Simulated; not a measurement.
# Na2Cd11: the cost of one run

Method: DFT PBE, scalar-relativistic, plane waves, PAW.

## Step 1: The starting structure

Symmetry: Pm-3, No. 200, cubic system. Conventional cell: a = 9.622 Å, b = 9.622 Å, c = 9.622 Å, α = 90.00°, β = 90.00°, γ = 90.00°. Na (site symmetry mm2) is surrounded by 12 Cd at 3.28 to 3.52 Å. Cd (site symmetry m-3) has 12 Cd at 2.98 Å as nearest neighbours. Around Cd (site symmetry m) lie 9 Cd at 2.86 to 3.16 Å. Cd (site symmetry mm2) is surrounded by 10 Cd at 2.98 to 3.16 Å. Cd (site symmetry mm2) has 5 Cd at 2.86 to 3.06 Å and 2 Na at 3.28 Å as nearest neighbours. Cd (site symmetry 3) is surrounded by 6 Cd at 2.97 to 2.98 Å.

Structure file:

```cif
data_structure
_symmetry_space_group_name_H-M 'P 1'
_symmetry_Int_Tables_number 1
_cell_length_a 9.6216
_cell_length_b 9.6216
_cell_length_c 9.6216
_cell_angle_alpha 90.000
_cell_angle_beta 90.000
_cell_angle_gamma 90.000
_cell_volume 890.73
loop_
_atom_site_label
_atom_site_type_symbol
_atom_site_fract_x
_atom_site_fract_y
_atom_site_fract_z
_atom_site_occupancy
Na1 Na 0.50000 0.19799 0.00000 1
Na2 Na 0.50000 0.80201 0.00000 1
Na3 Na 0.00000 0.50000 0.19799 1
Na4 Na 0.00000 0.50000 0.80201 1
Na5 Na 0.19799 0.00000 0.50000 1
Na6 Na 0.80201 0.00000 0.50000 1
Cd1 Cd 0.00000 0.00000 0.00000 1
Cd2 Cd 0.73310 0.00000 0.15654 1
Cd3 Cd 0.26690 0.00000 0.84346 1
Cd4 Cd 0.26690 0.00000 0.15654 1
Cd5 Cd 0.73310 0.00000 0.84346 1
Cd6 Cd 0.15654 0.73310 0.00000 1
Cd7 Cd 0.84346 0.26690 0.00000 1
Cd8 Cd 0.15654 0.26690 0.00000 1
Cd9 Cd 0.84346 0.73310 0.00000 1
Cd10 Cd 0.00000 0.15654 0.73310 1
Cd11 Cd 0.00000 0.84346 0.26690 1
Cd12 Cd 0.00000 0.15654 0.26690 1
Cd13 Cd 0.00000 0.84346 0.73310 1
Cd14 Cd 0.50000 0.26767 0.50000 1
Cd15 Cd 0.50000 0.73233 0.50000 1
Cd16 Cd 0.50000 0.50000 0.26767 1
Cd17 Cd 0.50000 0.50000 0.73233 1
Cd18 Cd 0.26767 0.50000 0.50000 1
Cd19 Cd 0.73233 0.50000 0.50000 1
Cd20 Cd 0.00000 0.34089 0.50000 1
Cd21 Cd 0.00000 0.65911 0.50000 1
Cd22 Cd 0.50000 0.00000 0.34089 1
Cd23 Cd 0.50000 0.00000 0.65911 1
Cd24 Cd 0.34089 0.50000 0.00000 1
Cd25 Cd 0.65911 0.50000 0.00000 1
Cd26 Cd 0.71856 0.28144 0.28144 1
Cd27 Cd 0.28144 0.28144 0.71856 1
Cd28 Cd 0.28144 0.71856 0.28144 1
Cd29 Cd 0.71856 0.71856 0.71856 1
Cd30 Cd 0.28144 0.71856 0.71856 1
Cd31 Cd 0.71856 0.71856 0.28144 1
Cd32 Cd 0.71856 0.28144 0.71856 1
Cd33 Cd 0.28144 0.28144 0.28144 1
```

(A quick probe on a coarse mesh, which set the mesh and smearing, is not shown.)

## Step 3: Full relaxation

The input, input.yaml:

```yaml
crystal:
  lattice:
    - [9.62164142, 0.0, 0.0]
    - [0.0, 9.62164142, 0.0]
    - [0.0, 0.0, 9.62164142]
  atoms:
    - { symbol: Na, position: [0.5, 0.19798668, 0.0] }
    - { symbol: Na, position: [0.5, 0.80201332, 0.0] }
    - { symbol: Na, position: [0.0, 0.5, 0.19798668] }
    - { symbol: Na, position: [0.0, 0.5, 0.80201332] }
    - { symbol: Na, position: [0.19798668, 0.0, 0.5] }
    - { symbol: Na, position: [0.80201332, 0.0, 0.5] }
    - { symbol: Cd, position: [0.0, 0.0, 0.0] }
    - { symbol: Cd, position: [0.73309892, 0.0, 0.15654497] }
    - { symbol: Cd, position: [0.26690108, 0.0, 0.84345503] }
    - { symbol: Cd, position: [0.26690108, 0.0, 0.15654497] }
    - { symbol: Cd, position: [0.73309892, 0.0, 0.84345503] }
    - { symbol: Cd, position: [0.15654497, 0.73309892, 0.0] }
    - { symbol: Cd, position: [0.84345503, 0.26690108, 0.0] }
    - { symbol: Cd, position: [0.15654497, 0.26690108, 0.0] }
    - { symbol: Cd, position: [0.84345503, 0.73309892, 0.0] }
    - { symbol: Cd, position: [0.0, 0.15654497, 0.73309892] }
    - { symbol: Cd, position: [0.0, 0.84345503, 0.26690108] }
    - { symbol: Cd, position: [0.0, 0.15654497, 0.26690108] }
    - { symbol: Cd, position: [0.0, 0.84345503, 0.73309892] }
    - { symbol: Cd, position: [0.5, 0.26766811, 0.5] }
    - { symbol: Cd, position: [0.5, 0.73233189, 0.5] }
    - { symbol: Cd, position: [0.5, 0.5, 0.26766811] }
    - { symbol: Cd, position: [0.5, 0.5, 0.73233189] }
    - { symbol: Cd, position: [0.26766811, 0.5, 0.5] }
    - { symbol: Cd, position: [0.73233189, 0.5, 0.5] }
    - { symbol: Cd, position: [0.0, 0.34088839, 0.5] }
    - { symbol: Cd, position: [0.0, 0.65911161, 0.5] }
    - { symbol: Cd, position: [0.5, 0.0, 0.34088839] }
    - { symbol: Cd, position: [0.5, 0.0, 0.65911161] }
    - { symbol: Cd, position: [0.34088839, 0.5, 0.0] }
    - { symbol: Cd, position: [0.65911161, 0.5, 0.0] }
    - { symbol: Cd, position: [0.71856163, 0.28143837, 0.28143837] }
    - { symbol: Cd, position: [0.28143837, 0.28143837, 0.71856163] }
    - { symbol: Cd, position: [0.28143837, 0.71856163, 0.28143837] }
    - { symbol: Cd, position: [0.71856163, 0.71856163, 0.71856163] }
    - { symbol: Cd, position: [0.28143837, 0.71856163, 0.71856163] }
    - { symbol: Cd, position: [0.71856163, 0.71856163, 0.28143837] }
    - { symbol: Cd, position: [0.71856163, 0.28143837, 0.71856163] }
    - { symbol: Cd, position: [0.28143837, 0.28143837, 0.28143837] }
basis:
  ecutwfc: 420
kpoints:
  mp_grid: { grid: [4, 4, 4] }
hamiltonian:
  xc: pbe
scf:
  occupations: { method: gaussian, width: 0.1 }
output:
  forces: true
  stress: true
  eigenvalues: true
relax:
  adjacent_minimum: "off"
  f_tol: 0.01
  max_steps: 80
  cell: { stress_tol: 0.05 }
```

Launch:

```bash
$ dft run input.yaml --threads 4 --pin off --max-ram 10240MiB --backend cpu --events-out ev --progress --plain --runs-dir out
```

Q: Estimate wall time and peak memory on 4 threads of Intel Xeon 6975P-C (Granite Rapids), shared host.

About 3.2 min, with a peak of 7.2 GiB.
